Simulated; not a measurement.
# BeCdTeSe: a trial structure relaxed, part 2 of 4

Where does this trial cell of BeCdTeSe go when cell and atoms are let free?

DFT PBE, scalar-relativistic, plane waves, PAW. The steps go on from the part before.

## 3. A loose first relaxation

input.yaml: that of step 2 with these lines changed.

```diff
@@ -23 +23,6 @@
   eigenvalues: true
+relax:
+  adjacent_minimum: "off"
+  f_tol: 0.04
+  max_steps: 70
+  cell: { stress_tol: 0.4 }
```

On the command line:

```
> dft run input.yaml --threads 1 --pin off --max-ram 2560MiB --backend cpu --events-out ev --progress --plain --runs-dir out
```

Standard output:

```text
Warning: RAYON_NUM_THREADS=1 ignored (pool sized by the plan → 1); use --threads N
Engine: dft, x86_64-unknown-linux-gnu
Pseudopotentials: kind: paw
Pseudopotential: Be, paw, valence charge 2, recommended cutoff 420 eV (normal), Be.paw
Pseudopotential: Cd, paw, valence charge 20, recommended cutoff 420 eV (normal), Cd.paw
Pseudopotential: Te, paw, valence charge 16, recommended cutoff 420 eV (normal), Te.paw
Pseudopotential: Se, paw, valence charge 16, recommended cutoff 420 eV (normal), Se.paw
Functional definition: PBE
  parameter kappa = 0.804
  parameter beta = 0.06672455060314922
  exchange = pbe_x(kappa = kappa, mu = beta*pi^2/3)
  correlation = pbe_c(beta = beta)
Crystal: 4 atoms, lattice volume = 99.459 Å³
Basis set: ecut = 420 eV, 1945 PW (Γ), exchange–correlation on 64×64×80 points (8 copies of the dense FFT grid, shifted against one another)
Bands: 33, of which v1, the nominal top of the filled ones, is band 27 counted from 1 (26 counted from 0)
Symmetry: 6 space group operations
Space group: P3m1 (ITA 156), of the structure as read, at distance tolerance 4.6e-5 Å
k-points: 24 of 144 (time reversal used)
Non-local potential: Be, projectors of the file, l = 0: 2, l = 1: 2, l = 2: 1
Non-local potential: Cd, projectors of the file, l = 0: 3, l = 1: 2, l = 2: 2, l = 3: 1
Non-local potential: Te, projectors of the file, l = 0: 2, l = 1: 2, l = 2: 2, l = 3: 2
Non-local potential: Se, projectors of the file, l = 0: 2, l = 1: 2, l = 2: 3, l = 3: 1
PAW form: soft (Blöchl's): semilocal exchange-correlation on the pseudo side does not see the compensation charge
PAW one-centre angular grid: Be, 110 points (default); XC on 64 Gauss nodes
PAW one-centre angular grid: Cd, 590 points (default); XC on 64 Gauss nodes
PAW one-centre angular grid: Te, 590 points (default); XC on 64 Gauss nodes
PAW one-centre angular grid: Se, 590 points (default); XC on 64 Gauss nodes
Initial density: superposition of atomic densities (neutral atoms: chi_scale 0, normalization atom), corrected by the library's trained network
Initial wavefunctions: pseudopotential atomic-orbital guess
Functional: x = pbe(κ = 0.804, μ = 0.2195149727645171), c = pbe(β = 0.06672455060314922)
SCF iter   1: F=—  HF=-20788.735224 eV  |F-HF|=—  |Δ(HF+E_count)|=         —  Δρ=3.84e-3  dr2=3.72e-2  ethr=1.77e-3  ⟨swp⟩=7.5  Hψ=3680  notcnv=0
preconditioner: auto → LDOS  [metal: Δε(μ)=0.021 eV  Ē_g=10.509 eV  σ=0.100 eV  W_gap=0.12  n_scr=22 (ndim 8)  ℏωp=19.0 eV  f_vac=0.025  D(μ)=2.40/eV (n_scr^D=20)  β→1.0]
SCF iter   2: F=—  HF=-20788.731937 eV  |F-HF|=—  |Δ(HF+E_count)|=   3.29e-3  Δρ=2.29e-3  dr2=8.35e-3  ethr=6.88e-5  ⟨swp⟩=2.1  Hψ=1574  notcnv=0  defer=19
SCF iter   3: F=—  HF=-20788.730450 eV  |F-HF|=—  |Δ(HF+E_count)|=   1.49e-3  Δρ=1.19e-3  dr2=2.49e-3  ethr=1.55e-5  ⟨swp⟩=2.0  Hψ=1387  notcnv=0  defer=20
SCF iter   4: F=—  HF=-20788.729934 eV  |F-HF|=—  |Δ(HF+E_count)|=   5.16e-4  Δρ=4.36e-4  dr2=4.14e-4  ethr=4.61e-6  ⟨swp⟩=2.0  Hψ=1200  notcnv=0  defer=20
SCF iter   5: F=—  HF=-20788.729855 eV  |F-HF|=—  |Δ(HF+E_count)|=   7.85e-5  Δρ=1.38e-4  dr2=3.71e-5  ethr=7.68e-7  ⟨swp⟩=2.0  Hψ=919  notcnv=0  defer=20
SCF iter   6: F=—  HF=-20788.729851 eV  |F-HF|=—  |Δ(HF+E_count)|=   4.00e-6  Δρ=3.92e-5  dr2=2.08e-6  ethr=6.87e-8  ⟨swp⟩=2.0  Hψ=1203  notcnv=0  defer=20
SCF iter   7: F=—  HF=-20788.729852 eV  |F-HF|=—  |Δ(HF+E_count)|=   3.62e-7  Δρ=1.90e-5  dr2=3.45e-7  ethr=3.85e-9  ⟨swp⟩=2.0  Hψ=1396  notcnv=0  defer=20
SCF iter   8: F=-20788.729852 eV  HF=-20788.729852 eV  |F-HF|=1.07e-8  |Δ(HF+E_count)|=   1.16e-8  Δρ=5.52e-6  dr2=2.86e-8  ethr=1.85e-10  ⟨swp⟩=10.0  Hψ=3869  notcnv=0
SCF 1 converged in 8 iterations: F = -20788.729852 eV  dr2 = 2.86e-8
relax step   1: F+E_penalty+E_count = -20788.72985155 eV  Δ(F+E_penalty+E_count) = +0.000e0 eV  max|allowed force component| = 2.360e1 eV/Å  Δτ_max = 0.0000 Å  P = +27.743 GPa  Ω = 99.459 Å³  (8 SCF iters, dr2 threshold 1.00e-7 eV, accepted)
Crystal: 4 atoms, lattice volume = 101.663 Å³
Basis set: ecut = 420 eV, 1993 PW (Γ), exchange–correlation on 64×64×80 points (8 copies of the dense FFT grid, shifted against one another)
Initial density: handed on by an earlier stage of this run
Initial wavefunctions: those handed on with the density
iter 1 solved again at ethr=2.83e-4 eV; its pass at ethr=3.10e-3 eV (dr2=1.53e-1 eV) is discarded
SCF iter   1: F=—  HF=-20793.408449 eV  |F-HF|=—  |Δ(HF+E_count)|=         —  Δρ=1.38e-2  dr2=1.57e-1  ethr=2.83e-4  ⟨swp⟩=1.1  Hψ=4269  notcnv=0
preconditioner: auto → LDOS  [metal: Δε(μ)=0.080 eV  Ē_g=10.171 eV  σ=0.100 eV  W_gap=0.40  n_scr=22 (ndim 8)  ℏωp=18.8 eV  f_vac=0.023  D(μ)=2.63/eV (n_scr^D=20)  β→1.0]
SCF iter   2: F=—  HF=-20793.422530 eV  |F-HF|=—  |Δ(HF+E_count)|=   1.41e-2  Δρ=6.80e-3  dr2=6.50e-2  ethr=2.83e-4  ⟨swp⟩=2.9  Hψ=1554  notcnv=0
SCF iter   3: F=—  HF=-20793.402668 eV  |F-HF|=—  |Δ(HF+E_count)|=   1.99e-2  Δρ=1.57e-3  dr2=6.31e-3  ethr=1.20e-4  ⟨swp⟩=2.0  Hψ=1488  notcnv=0
SCF iter   4: F=—  HF=-20793.401846 eV  |F-HF|=—  |Δ(HF+E_count)|=   8.21e-4  Δρ=6.54e-4  dr2=5.57e-4  ethr=1.17e-5  ⟨swp⟩=2.0  Hψ=1316  notcnv=0  defer=1
SCF iter   5: F=—  HF=-20793.401848 eV  |F-HF|=—  |Δ(HF+E_count)|=   2.10e-6  Δρ=2.65e-4  dr2=1.36e-4  ethr=1.03e-6  ⟨swp⟩=2.0  Hψ=1228  notcnv=0  defer=1
SCF iter   6: F=—  HF=-20793.401863 eV  |F-HF|=—  |Δ(HF+E_count)|=   1.42e-5  Δρ=7.53e-5  dr2=9.63e-6  ethr=2.52e-7  ⟨swp⟩=2.0  Hψ=1222  notcnv=0  defer=1
SCF iter   7: F=—  HF=-20793.401864 eV  |F-HF|=—  |Δ(HF+E_count)|=   1.46e-6  Δρ=5.33e-5  dr2=2.88e-6  ethr=1.78e-8  ⟨swp⟩=2.0  Hψ=1414  notcnv=0  defer=1
SCF iter   8: F=-20793.401863 eV  HF=-20793.401863 eV  |F-HF|=1.44e-8  |Δ(HF+E_count)|=   8.05e-7  Δρ=9.45e-6  dr2=1.71e-7  ethr=7.41e-10  ⟨swp⟩=4.7  Hψ=4037  notcnv=0
SCF 2 converged in 8 iterations: F = -20793.401863 eV  dr2 = 1.71e-7
relax step   2: F+E_penalty+E_count = -20793.40186331 eV  Δ(F+E_penalty+E_count) = -4.672e0 eV  max|allowed force component| = 4.853e0 eV/Å  Δτ_max = 0.1949 Å  P = +8.274 GPa  Ω = 101.663 Å³  energy of the carried Pulay correction = -5.185e-4 eV  (8 SCF iters, dr2 threshold 4.00e-7 eV, accepted)
Crystal: 4 atoms, lattice volume = 107.204 Å³
Basis set: ecut = 420 eV, 2125 PW (Γ), exchange–correlation on 64×64×80 points (8 copies of the dense FFT grid, shifted against one another)
iter 1 solved again at ethr=2.98e-4 eV; its pass at ethr=3.10e-3 eV (dr2=1.61e-1 eV) is discarded
SCF iter   1: F=—  HF=-20794.188647 eV  |F-HF|=—  |Δ(HF+E_count)|=         —  Δρ=1.16e-2  dr2=1.60e-1  ethr=2.98e-4  ⟨swp⟩=1.0  Hψ=4070  notcnv=0
preconditioner: auto → LDOS  [insulator: Δε(μ)=0.110 eV  Ē_g=9.947 eV  σ=0.100 eV  W_gap=0.56  n_scr=22 (ndim 8)  ℏωp=18.3 eV  f_vac=0.041  D(μ)=2.00/eV (n_scr^D=8)  ε∞_Penn≈4.4  β→1.0]
SCF iter   2: F=—  HF=-20794.170346 eV  |F-HF|=—  |Δ(HF+E_count)|=   1.83e-2  Δρ=9.06e-3  dr2=9.10e-2  ethr=2.97e-4  ⟨swp⟩=2.8  Hψ=1610  notcnv=0
SCF iter   3: F=—  HF=-20794.137403 eV  |F-HF|=—  |Δ(HF+E_count)|=   3.29e-2  Δρ=9.39e-4  dr2=2.26e-3  ethr=1.69e-4  ⟨swp⟩=2.0  Hψ=1560  notcnv=0
SCF iter   4: F=—  HF=-20794.137193 eV  |F-HF|=—  |Δ(HF+E_count)|=   2.09e-4  Δρ=3.37e-4  dr2=2.48e-4  ethr=4.18e-6  ⟨swp⟩=2.0  Hψ=1017  notcnv=0
SCF iter   5: F=—  HF=-20794.137155 eV  |F-HF|=—  |Δ(HF+E_count)|=   3.86e-5  Δρ=2.07e-4  dr2=4.51e-5  ethr=4.60e-7  ⟨swp⟩=2.0  Hψ=1407  notcnv=0
SCF iter   6: F=—  HF=-20794.137139 eV  |F-HF|=—  |Δ(HF+E_count)|=   1.52e-5  Δρ=6.79e-5  dr2=4.30e-6  ethr=8.35e-8  ⟨swp⟩=2.0  Hψ=1449  notcnv=0
SCF iter   7: F=-20794.137139 eV  HF=-20794.137139 eV  |F-HF|=8.63e-9  |Δ(HF+E_count)|=   4.02e-7  Δρ=1.84e-5  dr2=3.20e-7  ethr=7.41e-10  ⟨swp⟩=5.1  Hψ=4242  notcnv=0
SCF 3 converged in 7 iterations: F = -20794.137139 eV  dr2 = 3.20e-7
relax step   3: F+E_penalty+E_count = -20794.13713894 eV  Δ(F+E_penalty+E_count) = -7.353e-1 eV  max|allowed force component| = 2.867e0 eV/Å  Δτ_max = 0.1949 Å  P = +3.106 GPa  Ω = 107.204 Å³  energy of the carried Pulay correction = -1.773e-3 eV  (7 SCF iters, dr2 threshold 4.00e-7 eV, accepted)
[... from here on, the SCF cycles and remarks between the steps are left out ...]
relax step   4: F+E_penalty+E_count = -20794.64553131 eV  Δ(F+E_penalty+E_count) = -5.084e-1 eV  max|allowed force component| = 1.574e0 eV/Å  Δτ_max = 0.1951 Å  P = +0.737 GPa  Ω = 107.764 Å³  energy of the carried Pulay correction = -1.896e-3 eV  (8 SCF iters, dr2 threshold 4.00e-7 eV, accepted)
relax step   5: F+E_penalty+E_count = -20795.02381196 eV  Δ(F+E_penalty+E_count) = -3.783e-1 eV  max|allowed force component| = 4.922e-1 eV/Å  Δτ_max = 0.1949 Å  P = -0.213 GPa  Ω = 105.725 Å³  energy of the carried Pulay correction = -1.445e-3 eV  (8 SCF iters, dr2 threshold 4.00e-7 eV, accepted)
relax step   6: F+E_penalty+E_count = -20795.32316582 eV  Δ(F+E_penalty+E_count) = -2.994e-1 eV  max|allowed force component| = 5.311e-1 eV/Å  Δτ_max = 0.1187 Å  P = +0.176 GPa  Ω = 101.869 Å³  energy of the carried Pulay correction = -5.663e-4 eV  (7 SCF iters, dr2 threshold 4.00e-7 eV, accepted)
relax step   7: F+E_penalty+E_count = -20795.62704054 eV  Δ(F+E_penalty+E_count) = -3.039e-1 eV  max|allowed force component| = 4.743e-1 eV/Å  Δτ_max = 0.0776 Å  P = +0.789 GPa  Ω = 98.958 Å³  energy of the carried Pulay correction = +1.194e-4 eV  (7 SCF iters, dr2 threshold 4.00e-7 eV, accepted)
relax step   8: F+E_penalty+E_count = -20795.77388737 eV  Δ(F+E_penalty+E_count) = -1.468e-1 eV  max|allowed force component| = 1.601e-1 eV/Å  Δτ_max = 0.0514 Å  P = -0.614 GPa  Ω = 98.836 Å³  energy of the carried Pulay correction = +1.487e-4 eV  (6 SCF iters, dr2 threshold 4.00e-7 eV, accepted)
relax step   9: F+E_penalty+E_count = -20795.88513959 eV  Δ(F+E_penalty+E_count) = -1.113e-1 eV  max|allowed force component| = 1.955e-1 eV/Å  Δτ_max = 0.0691 Å  P = -0.332 GPa  Ω = 94.044 Å³  energy of the carried Pulay correction = +1.324e-3 eV  (9 SCF iters, dr2 threshold 4.00e-7 eV, accepted)
relax step  10: F+E_penalty+E_count = -20795.87371129 eV  Δ(F+E_penalty+E_count) = +1.143e-2 eV  max|allowed force component| = 4.918e-1 eV/Å  Δτ_max = 0.0884 Å  P = -0.770 GPa  Ω = 88.487 Å³  energy of the carried Pulay correction = +2.762e-3 eV  (8 SCF iters, dr2 threshold 4.00e-7 eV, rejected (line search))
relax step  11: F+E_penalty+E_count = -20795.93512694 eV  Δ(F+E_penalty+E_count) = -4.999e-2 eV  max|allowed force component| = 1.201e-1 eV/Å  Δτ_max = 0.0392 Å  P = -0.166 GPa  Ω = 90.733 Å³  energy of the carried Pulay correction = +2.171e-3 eV  (11 SCF iters, accepted)
relax step  12: F+E_penalty+E_count = -20795.93159488 eV  Δ(F+E_penalty+E_count) = +3.532e-3 eV  max|allowed force component| = 2.156e-1 eV/Å  Δτ_max = 0.0277 Å  P = +0.080 GPa  Ω = 90.206 Å³  energy of the carried Pulay correction = +2.308e-3 eV  (7 SCF iters, dr2 threshold 4.00e-7 eV, rejected (line search))
relax step  13: F+E_penalty+E_count = -20795.93728266 eV  Δ(F+E_penalty+E_count) = -2.156e-3 eV  max|allowed force component| = 4.184e-2 eV/Å  Δτ_max = 0.0137 Å  P = +0.009 GPa  Ω = 90.456 Å³  energy of the carried Pulay correction = +2.243e-3 eV  (9 SCF iters, accepted)
relax step  14: F+E_penalty+E_count = -20795.93750111 eV  Δ(F+E_penalty+E_count) = -2.185e-4 eV  max|allowed force component| = 3.204e-2 eV/Å  Δτ_max = 0.0043 Å  P = -0.002 GPa  Ω = 90.394 Å³  energy of the carried Pulay correction = +2.259e-3 eV  (6 SCF iters, dr2 threshold 1.09e-7 eV, accepted)
relax step  15: F+E_penalty+E_count = -20796.15561671 eV  Δ(F+E_penalty+E_count) = -2.181e-1 eV  max|allowed force component| = 2.875e-2 eV/Å  Δτ_max = 0.0000 Å  P = +3.009 GPa  Ω = 90.394 Å³  stress off target by 8.52e0 GPa  SCF on the basis re-selected at this cell (its energy is not comparable with the rows above)  (8 SCF iters)
relax step  16: F+E_penalty+E_count = -20796.21512826 eV  Δ(F+E_penalty+E_count) = -5.951e-2 eV  max|allowed force component| = 8.557e-2 eV/Å  Δτ_max = 0.0076 Å  P = +1.802 GPa  Ω = 91.990 Å³  energy of the carried Pulay correction = -3.244e-4 eV  (6 SCF iters, dr2 threshold 4.00e-7 eV, accepted)
relax step  17: F+E_penalty+E_count = -20796.28876308 eV  Δ(F+E_penalty+E_count) = -7.363e-2 eV  max|allowed force component| = 6.820e-2 eV/Å  Δτ_max = 0.0075 Å  P = +1.472 GPa  Ω = 92.490 Å³  energy of the carried Pulay correction = -4.397e-4 eV  (7 SCF iters, dr2 threshold 4.00e-7 eV, accepted)
relax step  18: F+E_penalty+E_count = -20796.39963463 eV  Δ(F+E_penalty+E_count) = -1.109e-1 eV  max|allowed force component| = 1.854e-1 eV/Å  Δτ_max = 0.0110 Å  P = +1.248 GPa  Ω = 93.207 Å³  energy of the carried Pulay correction = -6.059e-4 eV  (8 SCF iters, dr2 threshold 4.00e-7 eV, accepted)
relax step  19: F+E_penalty+E_count = -20796.50834294 eV  Δ(F+E_penalty+E_count) = -1.087e-1 eV  max|allowed force component| = 3.587e-2 eV/Å  Δτ_max = 0.0257 Å  P = +1.275 GPa  Ω = 93.698 Å³  energy of the carried Pulay correction = -7.338e-4 eV  (8 SCF iters, dr2 threshold 4.00e-7 eV, accepted)
relax step  20: F+E_penalty+E_count = -20796.55363373 eV  Δ(F+E_penalty+E_count) = -4.529e-2 eV  max|allowed force component| = 4.496e-2 eV/Å  Δτ_max = 0.0141 Å  P = +0.682 GPa  Ω = 94.828 Å³  energy of the carried Pulay correction = -9.810e-4 eV  (6 SCF iters, dr2 threshold 4.00e-7 eV, accepted)
relax step  21: F+E_penalty+E_count = -20796.56040413 eV  Δ(F+E_penalty+E_count) = -6.770e-3 eV  max|allowed force component| = 7.445e-2 eV/Å  Δτ_max = 0.0125 Å  P = -0.092 GPa  Ω = 96.534 Å³  energy of the carried Pulay correction = -1.314e-3 eV  (6 SCF iters, dr2 threshold 4.00e-7 eV, accepted)
relax step  22: F+E_penalty+E_count = -20796.56166632 eV  Δ(F+E_penalty+E_count) = -1.262e-3 eV  max|allowed force component| = 1.441e-2 eV/Å  Δτ_max = 0.0124 Å  P = +0.098 GPa  Ω = 96.796 Å³  energy of the carried Pulay correction = -1.366e-3 eV  (6 SCF iters, dr2 threshold 3.46e-7 eV, accepted)
relax step  23: F+E_penalty+E_count = -20796.56890372 eV  Δ(F+E_penalty+E_count) = -7.237e-3 eV  max|allowed force component| = 1.435e-2 eV/Å  Δτ_max = 0.0000 Å  P = +0.249 GPa  Ω = 96.796 Å³  stress off target by 5.02e-1 GPa  SCF on the basis re-selected at this cell (its energy is not comparable with the rows above)  (6 SCF iters)
relax step  24: F+E_penalty+E_count = -20796.57034697 eV  Δ(F+E_penalty+E_count) = -1.443e-3 eV  max|allowed force component| = 6.302e-3 eV/Å  Δτ_max = 0.0067 Å  P = +0.078 GPa  Ω = 97.597 Å³  energy of the carried Pulay correction = -1.455e-4 eV  (6 SCF iters, dr2 threshold 4.00e-7 eV, accepted)
iter 1 solved again at ethr=1.78e-6 eV; its pass at ethr=3.10e-3 eV (dr2=9.59e-4 eV) is discarded
SCF iter   1: F=—  HF=-20796.568904 eV  |F-HF|=—  |Δ(HF+E_count)|=         —  Δρ=2.75e-4  dr2=1.95e-6  ethr=1.78e-6  ⟨swp⟩=2.8  Hψ=5008  notcnv=0
eigensolver tolerance schedule: the retry pair's looser diagonalisation over-reported the residual by 489.71 of it (diagonalisation noise at 0.39 of the residual, at the tolerance the schedule requests for it); recorded, not acted on — ethr = c·dr2/N_el stays at c = 1.0e-1
preconditioner: auto → LDOS  [metal: Δε(μ)=0.019 eV  Ē_g=10.382 eV  σ=0.100 eV  W_gap=0.11  n_scr=24 (ndim 8)  ℏωp=19.2 eV  f_vac=0.066  D(μ)=2.59/eV (n_scr^D=22)  β→1.0]
SCF iter   2: F=—  HF=-20796.570499 eV  |F-HF|=—  |Δ(HF+E_count)|=   1.60e-3  Δρ=7.66e-6  dr2=2.06e-7  ethr=3.62e-9  ⟨swp⟩=2.7  Hψ=1346  notcnv=0
SCF iter   3: F=—  HF=-20796.570499 eV  |F-HF|=—  |Δ(HF+E_count)|=   7.12e-8  Δρ=4.29e-6  dr2=2.23e-8  ethr=3.82e-10  ⟨swp⟩=2.0  Hψ=1067  notcnv=0
SCF iter   4: F=—  HF=-20796.570499 eV  |F-HF|=—  |Δ(HF+E_count)|=   2.51e-8  Δρ=2.99e-6  dr2=1.54e-8  ethr=4.74e-12  ⟨swp⟩=7.5  Hψ=3752  notcnv=0
SCF iter   5: F=-20796.570499 eV  HF=-20796.570499 eV  |F-HF|=1.35e-10  |Δ(HF+E_count)|=   2.82e-9  Δρ=6.33e-7  dr2=4.36e-10  ethr=4.74e-12  ⟨swp⟩=3.0  Hψ=3212  notcnv=0
SCF 25 converged in 5 iterations: F = -20796.570499 eV  dr2 = 4.36e-10
relax step  25: F+E_penalty+E_count = -20796.57049901 eV  Δ(F+E_penalty+E_count) = -1.520e-4 eV  max|allowed force component| = 6.231e-3 eV/Å  Δτ_max = 0.0000 Å  P = +0.077 GPa  Ω = 97.597 Å³  stress off target by 1.55e-1 GPa  SCF on the basis re-selected at this cell (its energy is not comparable with the rows above)  (5 SCF iters)
basis re-selected at this cell: Δ(F+E_penalty+E_count) = -1.520e-4 eV, ΔP = -0.001 GPa vs the last step (what re-selecting the basis moved, of the pressure what is left beyond the Pulay correction that the steps carried, after the strain that the cell walked since its last selection, with what the two solves' SCF thresholds leave and, on support functions, any second-order correction that the steps lacked; it is no measure of the basis error at this ecutwfc). This SCF's stress stands 1.55e-1 GPa from its target on what of the cell is left free (relax.cell.stress_tol is 4.00e-1 GPa) and its largest allowed force component is 6.23e-3 eV/Å (relax.f_tol is 4.00e-2 eV/Å): within both
SCF converged after 5 iterations
Free energy (F): -20796.570499 eV
Harris-Foulkes:  -20796.570499 eV  (|F-HF|=1.35e-10)
Internal energy: -20796.557557 eV  (E = F + TS)
E sigma→0 (E₀):  -20796.564028 eV
Entropy (-TS):   -0.012942 eV (-3.235 meV/atom)
Fermi energy:    8.570227 eV
--- Per-component energies (eV) ---
  E_band       = -1142.166046
  E_kinetic    = 822.025735
  E_local      = -7965.233142  (includes V_loc(G=0)·N_el)
  E_nonlocal   = -869.027518
  E_hartree    = 4007.187894
  E_xc         = -423.517124
  E_vxc        = -442.749732  (∫ρ·V_xc dr)
  E_paw        = -10715.700874  (= ΣΔE_a)
  E_vpaw       = -701.557540  (= ΣTr[D̂ρ^β])
  E_aug_tail   = -0.000735  (compensation charges beyond the density's cutoff)
  E_ewald      = -5652.291795
  E_smearing   = -0.012942  (= −TS)
  E_closure    = 0.000000  (closes the sum)
  Σ components = -20796.570499   (vs F -20796.570499, Δ=0.00e0)
--- Forces (eV/Å), atoms counted from 1 ---
  atom   1  Be     0.00000000     0.00000000     0.00042980
  atom   2  Cd    -0.00000000    -0.00000000     0.00623046
  atom   3  Te    -0.00000000     0.00000000    -0.00350055
  atom   4  Se    -0.00000000    -0.00000000    -0.00316021
  max |Σ_I F_I| component: 4.97e-7 eV/Å
--- Stress (GPa, compression-positive) ---
        0.037454       0.000000      -0.000000
       -0.000000       0.037454      -0.000000
       -0.000000      -0.000000       0.154760
  P = ⅓ Tr σ = 0.0766 GPa (0.766 kbar)
--- Band table (eV; the first three rows and the last of 24) ---
  k-point 0: bands = ["-94.0045", "-55.0670", "-55.0612", "-55.0612", "-39.3913", "-39.3859", "-39.3859", "-39.3771", "-39.3771", "-28.1692", "-28.1692", "-28.1544", "-28.1544", "-28.1524", "-5.6896", "-3.3802", "-0.0572", "0.0126", "0.0126", "0.1456", "0.1456", "2.3762", "5.7586", "6.6452", "6.6452", "7.6676", "10.1331", "10.1331", "12.0494", "12.8267", "12.8267", "14.2564", "15.5393"]
  k-point 1: bands = ["-94.0045", "-55.0670", "-55.0612", "-55.0612", "-39.3913", "-39.3859", "-39.3859", "-39.3771", "-39.3771", "-28.1691", "-28.1691", "-28.1544", "-28.1544", "-28.1524", "-5.6860", "-3.3963", "-0.0573", "0.0126", "0.0126", "0.1456", "0.1456", "2.6203", "4.9426", "6.6450", "6.6450", "8.6295", "10.1349", "10.1349", "11.9980", "12.8195", "12.8195", "13.7160", "15.4245"]
  k-point 2: bands = ["-94.0045", "-55.0670", "-55.0612", "-55.0612", "-39.3913", "-39.3859", "-39.3859", "-39.3771", "-39.3771", "-28.1692", "-28.1692", "-28.1544", "-28.1544", "-28.1524", "-5.6824", "-3.4123", "-0.0574", "0.0127", "0.0127", "0.1456", "0.1456", "3.0088", "4.2091", "6.6449", "6.6449", "9.5291", "10.1366", "10.1366", "11.8410", "12.8124", "12.8124", "13.1074", "15.3012"]
  k-point 23: bands = ["-94.0044", "-55.0667", "-55.0633", "-55.0633", "-39.3907", "-39.3860", "-39.3859", "-39.3764", "-39.3763", "-28.1626", "-28.1621", "-28.1573", "-28.1571", "-28.1450", "-4.5891", "-1.8097", "-0.0975", "0.0876", "0.1212", "0.1255", "0.3866", "3.0388", "3.1935", "4.7963", "5.5100", "6.0433", "7.1014", "9.1229", "9.2032", "12.3831", "12.4704", "13.5017", "16.0704"]
--- Relaxed structure (22 steps of the walk, 20 accepted, 3 SCFs on fresh bases) ---
  F+E_penalty+E_count = -20796.57049901 eV   max|allowed force component| = 6.231e-3 eV/Å   (the final SCF, on the basis selected at the relaxed cell)
  cell:  # Å, volume = 97.5974 Å³
    - [3.6501243495474607, -3.4457376474752747e-17, 5.806973825895632e-17]
    - [-1.8250621747737303, 3.161100413680251, -2.903486912947815e-17]
    - [6.936173284470824e-17, 2.975971209518225e-32, 8.458476522579575]
  atoms:
    - { symbol: Be, position: [5.5256484983281765e-17, -8.326672674348916e-17, 0.04656389563306909] }
    - { symbol: Cd, position: [0.33333333333333337, 0.6666666666666666, 0.31057029400567626] }
    - { symbol: Te, position: [0.6666666666666667, 0.33333333333333326, 0.5613438055783136] }
    - { symbol: Se, position: [0.6666666666666667, 0.33333333333333326, 0.9784219947829412] }
```

Wall time 6.8 min (1 thread of Intel Xeon at 2.50GHz (Skylake/Cascade Lake), shared host); peak memory 0.43 GiB.

Relaxation path:

| step | E - E(step 1) (eV/cell) | largest force component (eV/Å) | pressure (GPa) | volume (Å³) |
| --- | --- | --- | --- | --- |
| 1 | 0.0000 | 23.6003 | 27.74 | 99.46 |
| 2 | -4.6720 | 4.8530 | 8.27 | 101.66 |
| 3 | -5.4073 | 2.8665 | 3.11 | 107.20 |
| 4 | -5.9157 | 1.5741 | 0.74 | 107.76 |
| 5 | -6.2940 | 0.4922 | -0.21 | 105.73 |
| 6 | -6.5933 | 0.5311 | 0.18 | 101.87 |
| 7 | -6.8972 | 0.4743 | 0.79 | 98.96 |
| 8 | -7.0440 | 0.1601 | -0.61 | 98.84 |
| 9 | -7.1553 | 0.1955 | -0.33 | 94.04 |
| 10 | -7.1439 | 0.4918 | -0.77 | 88.49 |
| 11 | -7.2053 | 0.1201 | -0.17 | 90.73 |
| 12 | -7.2017 | 0.2156 | 0.08 | 90.21 |
| 13 | -7.2074 | 0.0418 | 0.01 | 90.46 |
| 14 | -7.2076 | 0.0320 | 0.00 | 90.39 |
| 15 | -7.4258 | 0.0288 | 3.01 | 90.39 |
| 16 | -7.4853 | 0.0856 | 1.80 | 91.99 |
| 17 | -7.5589 | 0.0682 | 1.47 | 92.49 |
| 18 | -7.6698 | 0.1854 | 1.25 | 93.21 |
| 19 | -7.7785 | 0.0359 | 1.27 | 93.70 |
| 20 | -7.8238 | 0.0450 | 0.68 | 94.83 |
| 21 | -7.8306 | 0.0744 | -0.09 | 96.53 |
| 22 | -7.8318 | 0.0144 | 0.10 | 96.80 |
| 23 | -7.8391 | 0.0144 | 0.25 | 96.80 |
| 24 | -7.8405 | 0.0063 | 0.08 | 97.60 |
| 25 | -7.8406 | 0.0062 | 0.08 | 97.60 |

Step 1 is the start. Steps 15, 23, 25 each repeat the geometry before them on a plane-wave basis chosen anew, so the energy can jump there without any move. Steps 10, 12 were tried and not accepted.

|  | before | after | change |
| --- | --- | --- | --- |
| a (Å) | 4.581 | 3.650 | -20.3 % |
| b (Å) | 4.581 | 3.650 | -20.3 % |
| c (Å) | 5.472 | 8.458 | +54.6 % |
| volume (Å³/atom) | 24.86 | 24.40 | -1.9 % |
| shortest distance (Å) | 1.935 | 2.185 | +12.9 % |
| space group (0.01 Å) | P3m1 | P3m1 | same |

Forces and stress were held to the start's 6 operations: a distortion of lower symmetry was not tested.

(Part 2 of 4 ends here.)
